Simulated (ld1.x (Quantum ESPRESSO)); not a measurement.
# A PAW potential for Mn, from input to tests, part 2 of 2

Aim: build the potential from the settings below, then test how well it stands in for the atom: other configurations, scattering, ghost states and the plane-wave cutoff that it needs.

ld1.x (Quantum ESPRESSO) 7.5; LDA (PW92), scalar-relativistic. Step numbers count through all parts.

### Step 3. Transferability test

Contents of Mn.test.in:

```
 &input
   title='Mn', zed=25., rel=1, dft='PW', iswitch=2,
   config='[Ar] 3d5 4s2 4p0'
 /
 &test
   file_pseudo='Mn.UPF', nconf=10,
   configts(1)='3s2 3p6 3d5 4s2 4p0',
   configts(2)='3s2 3p6 3d5 4s1 4p0',
   configts(3)='3s2 3p6 3d5 4s0 4p0',
   configts(4)='3s2 3p6 3d4 4s0 4p0',
   configts(5)='3s2 3p6 3d6 4s0 4p0',
   configts(6)='3s2 3p6 3d5 4s1 4p1',
   configts(7)='3s2 3p6 3d4 4s2 4p1',
   configts(8)='3s2 3p5 3d5 4s2 4p0',
   configts(9)='3s2 3p6 3d5 4s2 4p0', lsdts(9)=1,
   configts(10)='3s2 3p6 3d5 4s1 4p0', lsdts(10)=1
 /
```

Run with:

```
$ ld1.x < Mn.test.in > Mn.test.out
```

Mn.test.out, the pseudopotential blocks, each with the warnings that came before it:

```text
     ---------------------- Testing the pseudopotential ----------------------

     Mn
     scalar relativistic calculation

     atomic number is 25.00   valence charge is 15.00
     dft =SLA  PW   NOGX NOGC   lsd =0 sic =0 latt =0  beta=0.20 tr2=1.0E-14
     mesh =1187 r(mesh) = 100.09544 xmin = -7.00 dx = 0.01250

     n l     nl             e AE (Ry)        e PS (Ry)    De AE-PS (Ry)
     1 0     3S   1( 2.00)       -6.27732       -6.27735        0.00003
     2 1     3P   1( 6.00)       -4.00492       -4.00494        0.00002
     3 2     3D   1( 5.00)       -0.51516       -0.51518        0.00002
     2 0     4S   1( 2.00)       -0.38828       -0.38828        0.00000
     3 1     4P   1( 0.00)       -0.10807       -0.10806       -0.00000

     eps = 7.3E-15  iter =  8

     Etot =   -2312.282994 Ry,   -1156.141497 Ha,  -31460.212834 eV
     Etotps =  -281.456146 Ry,    -140.728073 Ha,   -3829.405945 eV

     Ekin =     238.739423 Ry,     119.369711 Ha,    3248.215321 eV
     Encl =    -595.902735 Ry,    -297.951368 Ha,   -8107.669750 eV
     Ehrt =     175.156319 Ry,      87.578159 Ha,    2383.123121 eV
     Ecxc =     -99.449152 Ry,     -49.724576 Ha,   -1353.074637 eV
     (Ecc =      -1.576738 Ry,      -0.788369 Ha,     -21.452608 eV)

     ---------------------- End of pseudopotential test ----------------------

     ---------------------- Testing the pseudopotential ----------------------

     Mn
     [...]
     n l     nl             e AE (Ry)        e PS (Ry)    De AE-PS (Ry)
     1 0     3S   1( 2.00)       -6.88757       -6.88646       -0.00112
     2 1     3P   1( 6.00)       -4.61578       -4.61489       -0.00090
     3 2     3D   1( 5.00)       -1.11826       -1.11744       -0.00082
     2 0     4S   1( 1.00)       -0.89400       -0.89404        0.00004
     3 1     4P   1( 0.00)       -0.54310       -0.54311        0.00001

     eps = 3.4E-15  iter = 10

     Etot =   -2311.647476 Ry,   -1155.823738 Ha,  -31451.566162 eV
     Etotps =  -280.820557 Ry,    -140.410279 Ha,   -3820.758321 eV
     dEtot_ae =       0.635519 Ry
     dEtot_ps =       0.635589 Ry,   Delta E=      -0.000070 Ry

     [...]
     ---------------------- End of pseudopotential test ----------------------

     ---------------------- Testing the pseudopotential ----------------------

     Mn
     [...]
     n l     nl             e AE (Ry)        e PS (Ry)    De AE-PS (Ry)
     1 0     3S   1( 2.00)       -7.59333       -7.59308       -0.00025
     2 1     3P   1( 6.00)       -5.32158       -5.32165        0.00007
     3 2     3D   1( 5.00)       -1.80966       -1.80950       -0.00016
     2 0     4S   1( 0.00)       -1.43895       -1.43928        0.00033
     3 1     4P   1( 0.00)       -1.02183       -1.02201        0.00018

     eps = 3.9E-15  iter = 12

     Etot =   -2310.481058 Ry,   -1155.240529 Ha,  -31435.696246 eV
     Etotps =  -279.653912 Ry,    -139.826956 Ha,   -3804.885308 eV
     dEtot_ae =       1.801936 Ry
     dEtot_ps =       1.802234 Ry,   Delta E=      -0.000298 Ry

     [...]
     ---------------------- End of pseudopotential test ----------------------

     Warning: n=1, l=0 expected 0 nodes, found 1
     Warning: n=2, l=1 expected 0 nodes, found 1
     Warning: n=3, l=2 expected 0 nodes, found 1
     ---------------------- Testing the pseudopotential ----------------------

     Mn
     [...]
     n l     nl             e AE (Ry)        e PS (Ry)    De AE-PS (Ry)
     1 0     3S   1( 2.00)       -8.92342       -8.92302       -0.00039
     2 1     3P   1( 6.00)       -6.63290       -6.63265       -0.00025
     3 2     3D   1( 4.00)       -3.04968       -3.04940       -0.00028
     2 0     4S   1( 0.00)       -2.21712       -2.25608        0.03896  !
     3 1     4P   1( 0.00)       -1.71334       -1.71443        0.00110

     eps = 8.7E-15  iter = 19

     Etot =   -2308.069150 Ry,   -1154.034575 Ha,  -31402.880565 eV
     Etotps =  -277.242142 Ry,    -138.621071 Ha,   -3772.071501 eV
     dEtot_ae =       4.213844 Ry
     dEtot_ps =       4.214004 Ry,   Delta E=      -0.000160 Ry

     [...]
     ---------------------- End of pseudopotential test ----------------------

     Warning: n=2, l=0 expected 1 nodes, found 0
     ---------------------- Testing the pseudopotential ----------------------

     Mn
     [...]
     n l     nl             e AE (Ry)        e PS (Ry)    De AE-PS (Ry)
     1 0     3S   1( 2.00)       -6.51097       -6.51056       -0.00041
     2 1     3P   1( 6.00)       -4.25094       -4.25115        0.00021
     3 2     3D   1( 6.00)       -0.80881       -0.80858       -0.00023
     2 0     4S   1( 0.00)       -0.77990       -0.23397       -0.54593  !
     3 1     4P   1( 0.00)       -0.45848       -0.45871        0.00023

     eps = 1.3E-15  iter = 15

     Etot =   -2311.767823 Ry,   -1155.883912 Ha,  -31453.203574 eV
     Etotps =  -280.940489 Ry,    -140.470244 Ha,   -3822.390077 eV
     dEtot_ae =       0.515171 Ry
     dEtot_ps =       0.515657 Ry,   Delta E=      -0.000486 Ry

     [...]
     ---------------------- End of pseudopotential test ----------------------

     ---------------------- Testing the pseudopotential ----------------------

     Mn
     [...]
     n l     nl             e AE (Ry)        e PS (Ry)    De AE-PS (Ry)
     1 0     3S   1( 2.00)       -6.39628       -6.39598       -0.00030
     2 1     3P   1( 6.00)       -4.12400       -4.12376       -0.00024
     3 2     3D   1( 5.00)       -0.62948       -0.62925       -0.00022
     2 0     4S   1( 1.00)       -0.46169       -0.46171        0.00001
     3 1     4P   1( 1.00)       -0.16458       -0.16458       -0.00000

     eps = 3.4E-15  iter = 14

     Etot =   -2311.994649 Ry,   -1155.997324 Ha,  -31456.289693 eV
     Etotps =  -281.167766 Ry,    -140.583883 Ha,   -3825.482337 eV
     dEtot_ae =       0.288345 Ry
     dEtot_ps =       0.288380 Ry,   Delta E=      -0.000034 Ry

     [...]
     ---------------------- End of pseudopotential test ----------------------

     ---------------------- Testing the pseudopotential ----------------------

     Mn
     [...]
     n l     nl             e AE (Ry)        e PS (Ry)    De AE-PS (Ry)
     1 0     3S   1( 2.00)       -6.81004       -6.72251       -0.08754  !
     2 1     3P   1( 6.00)       -4.52301       -4.44485       -0.07816  !
     3 2     3D   1( 4.00)       -0.97283       -0.90423       -0.06860  !
     2 0     4S   1( 2.00)       -0.53965       -0.54541        0.00576  !
     3 1     4P   1( 1.00)       -0.20060       -0.19698       -0.00363

     eps = 4.5E-15  iter = 29

     Etot =   -2311.700227 Ry,   -1155.850113 Ha,  -31452.283878 eV
     Etotps =  -280.904792 Ry,    -140.452396 Ha,   -3821.904391 eV
     dEtot_ae =       0.582768 Ry
     dEtot_ps =       0.551354 Ry,   Delta E=       0.031413 Ry

     [...]
     ---------------------- End of pseudopotential test ----------------------

     ---------------------- Testing the pseudopotential ----------------------

     Mn
     [...]
     n l     nl             e AE (Ry)        e PS (Ry)    De AE-PS (Ry)
     1 0     3S   1( 2.00)       -7.42829       -7.32436       -0.10393  !
     2 1     3P   1( 5.00)       -5.13918       -5.04713       -0.09205  !
     3 2     3D   1( 5.00)       -1.56833       -1.48503       -0.08330  !
     2 0     4S   1( 2.00)       -1.02279       -1.03178        0.00899  !
     3 1     4P   1( 0.00)       -0.63037       -0.62474       -0.00564  !

     eps = 9.7E-15  iter = 24

     Etot =   -2307.733462 Ry,   -1153.866731 Ha,  -31398.313297 eV
     Etotps =  -276.950666 Ry,    -138.475333 Ha,   -3768.105776 eV
     dEtot_ae =       4.549532 Ry
     dEtot_ps =       4.505479 Ry,   Delta E=       0.044053 Ry

     [...]
     ---------------------- End of pseudopotential test ----------------------

     ---------------------- Testing the pseudopotential ----------------------

     Mn
     [...]
     n l     nl             e AE (Ry)        e PS (Ry)    De AE-PS (Ry)
     1 0     3S   1( 1.00)       -6.38306       -6.43526        0.05220  !
     2 1     3P   1( 3.00)       -4.10915       -4.15419        0.04504  !
     3 2     3D   1( 5.00)       -0.61095       -0.64703        0.03608  !
     2 0     4S   1( 1.00)       -0.41835       -0.41686       -0.00150
     3 1     4P   1( 0.00)       -0.12182       -0.11968       -0.00214
     1 0     3S   2( 1.00)       -6.02023       -6.05631        0.03608  !
     2 1     3P   2( 3.00)       -3.75518       -3.78649        0.03131  !
     3 2     3D   2( 0.00)       -0.30475       -0.33020        0.02545  !
     2 0     4S   2( 1.00)       -0.34166       -0.34984        0.00817  !
     3 1     4P   2( 0.00)       -0.09220       -0.09382        0.00162

     eps = 1.2E-16  iter = 24

     Etot =   -2312.668648 Ry,   -1156.334324 Ha,  -31465.459924 eV
     Etotps =  -281.849657 Ry,    -140.924829 Ha,   -3834.759942 eV
     dEtot_ae =      -0.385654 Ry
     dEtot_ps =      -0.393511 Ry,   Delta E=       0.007857 Ry

     [...]
     ---------------------- End of pseudopotential test ----------------------

     ---------------------- Testing the pseudopotential ----------------------

     Mn
     [...]
     n l     nl             e AE (Ry)        e PS (Ry)    De AE-PS (Ry)
     1 0     3S   1( 1.00)       -6.99234       -6.98327       -0.00907  !
     2 1     3P   1( 3.00)       -4.71893       -4.71109       -0.00783  !
     3 2     3D   1( 5.00)       -1.21654       -1.20975       -0.00679  !
     2 0     4S   1( 1.00)       -0.94481       -0.94497        0.00016
     3 1     4P   1( 0.00)       -0.57849       -0.57834       -0.00015
     1 0     3S   2( 1.00)       -6.61886       -6.60944       -0.00942  !
     2 1     3P   2( 3.00)       -4.35245       -4.34437       -0.00808  !
     3 2     3D   2( 0.00)       -0.87520       -0.86875       -0.00645  !
     2 0     4S   2( 0.00)       -0.76093       -0.76634        0.00542  !
     3 1     4P   2( 0.00)       -0.44602       -0.44594       -0.00007

     eps = 9.0E-15  iter = 32

     Etot =   -2312.111987 Ry,   -1156.055994 Ha,  -31457.886166 eV
     Etotps =  -281.285029 Ry,    -140.642515 Ha,   -3827.077785 eV
     dEtot_ae =       0.171007 Ry
     dEtot_ps =       0.171117 Ry,   Delta E=      -0.000110 Ry

     [...]
     ---------------------- End of pseudopotential test ----------------------
```

Energies count from the reference configuration 3s2 3p6 3d5 4s2 4p0; the error is all-electron less pseudo. Spin-polarised rows fill open shells by Hund's rule and count from the unpolarised reference. A star marks tests that logged a warning.

| valence configuration | charge | ΔE all-electron (eV) | error AE − PS (meV) |
| --- | --- | --- | --- |
| 3s2 3p6 3d5 4s1 4p0 | +1 | 8.647 | -1.0 |
| 3s2 3p6 3d5 4s0 4p0 | +2 | 24.517 | -4.1 |
| 3s2 3p6 3d4 4s0 4p0 * | +3 | 57.332 | -2.2 |
| 3s2 3p6 3d6 4s0 4p0 * | +1 | 7.009 | -6.6 |
| 3s2 3p6 3d5 4s1 4p1 | 0 | 3.923 | -0.5 |
| 3s2 3p6 3d4 4s2 4p1 | 0 | 7.929 | +427 |
| 3s2 3p5 3d5 4s2 4p0 | +1 | 61.900 | +599 |
| 3s2 3p6 3d5 4s2 4p0 (spin-polarised) | 0 | -5.247 | +107 |
| 3s2 3p6 3d5 4s1 4p0 (spin-polarised) | +1 | 2.327 | -1.5 |

### Step 4. Does it scatter like the atom?

Taken from the files of the generation run. The phase is arctan(r·u′/u) with u = r·R, unwrapped, with energies in Ry. A pole is an energy at which the radial function vanishes at the test radius. The pseudo phase is shifted by a multiple of π to meet the all-electron one at the reference energy. Levels narrower than the energy grid can be missing from the poles. Left out: s, where the overlap operator is not positive , so their phases aren't trusted. The last column is the largest difference on the grid between −1 and +1 Ry.

| channel | radius (bohr) | reference (Ry) | poles AE | poles PS | window around the reference with phases within 0.05 rad (Ry) | largest difference near zero (rad) |
| --- | --- | --- | --- | --- | --- | --- |
| p | 1.89 | -0.11 | -3.75 | -3.75 | the whole range | 0.001 |
| d | 1.89 | -0.52 | 0.10 | 0.10 | the whole range | 0.000 |

Phases (rad) along the scan:

| E (Ry) | p AE | p PS | d AE | d PS |
| --- | --- | --- | --- | --- |
| -8.00 | 1.361 | 1.361 | 1.384 | 1.384 |
| -7.52 | 1.352 | 1.351 | 1.378 | 1.378 |
| -7.04 | 1.340 | 1.340 | 1.372 | 1.372 |
| -6.56 | 1.325 | 1.325 | 1.365 | 1.365 |
| -6.08 | 1.306 | 1.306 | 1.356 | 1.356 |
| -5.60 | 1.277 | 1.277 | 1.347 | 1.347 |
| -5.12 | 1.225 | 1.225 | 1.336 | 1.336 |
| -4.64 | 1.083 | 1.083 | 1.323 | 1.323 |
| -4.16 | -0.574 | -0.575 | 1.308 | 1.308 |
| -3.68 | -1.606 | -1.606 | 1.290 | 1.290 |
| -3.20 | -1.725 | -1.725 | 1.266 | 1.266 |
| -2.72 | -1.780 | -1.780 | 1.233 | 1.233 |
| -2.24 | -1.821 | -1.821 | 1.184 | 1.184 |
| -1.76 | -1.859 | -1.859 | 1.100 | 1.100 |
| -1.28 | -1.900 | -1.900 | 0.904 | 0.904 |
| -0.80 | -1.950 | -1.950 | 0.063 | 0.063 |
| -0.32 | -2.013 | -2.013 | -1.284 | -1.284 |
| 0.16 | -2.100 | -2.100 | -1.595 | -1.595 |
| 0.64 | -2.231 | -2.231 | -1.721 | -1.721 |
| 1.12 | -2.441 | -2.443 | -1.806 | -1.806 |
| 1.60 | -2.794 | -2.801 | -1.886 | -1.886 |
| 2.08 | -3.308 | -3.323 | -1.978 | -1.978 |
| 2.56 | -3.793 | -3.811 | -2.103 | -2.103 |
| 3.04 | -4.106 | -4.123 | -2.302 | -2.302 |
| 3.52 | -4.292 | -4.307 | -2.654 | -2.654 |
| 4.00 | -4.409 | -4.423 | -3.225 | -3.224 |
| 4.48 | -4.488 | -4.502 | -3.788 | -3.787 |
| 4.96 | -4.545 | -4.560 | -4.128 | -4.127 |

### Step 5. Cutoff and ghost test in a Bessel basis

This step uses the generator's waves and projectors in a separate script. Basis: spherical Bessel functions vanishing at 20 bohr, q² up to the cutoff; potential fixed at the reference.

No cutoffs are read. The overlap operator is not positive in s (lowest eigenvalue -1.923), so the test is not defined there. The ghost test is not conclusive.

### Step 6. Results

What follows sums up all 2 parts.

```
                                                quantity                              value
                                                 cutoffs                     not determined
                                            bound ghosts                     not determined
         largest test error (AE − PS), unpolarised tests  +599 meV, for 3s2 3p5 3d5 4s2 4p0
largest phase difference near zero energy, channels read                          0.001 rad
         lowest eigenvalue of the overlap (Bessel basis)                         -1.923 (s)
```

The overlap operator is not positive definite in s, so a plane-wave run would break down once the basis is large enough. The worst unpolarised test, 3s2 3p5 3d5 4s2 4p0, is off by 599 meV on 61.9 eV; by total energies transferability rates as poor. That test lies far up in energy; among those under 40 eV, nearer to bonding, the largest error is 427 meV. No cutoffs are read. Ghosts could not be judged. Near zero energy the phases of the channels with partial waves that could be evaluated agree within 0.001 rad. All of this concerns the isolated atom, not yet a solid.

The calculation behind this needed 2 s (wall time) on one thread of Arm Neoverse V2. The machine was shared with other jobs, which can slow a run.
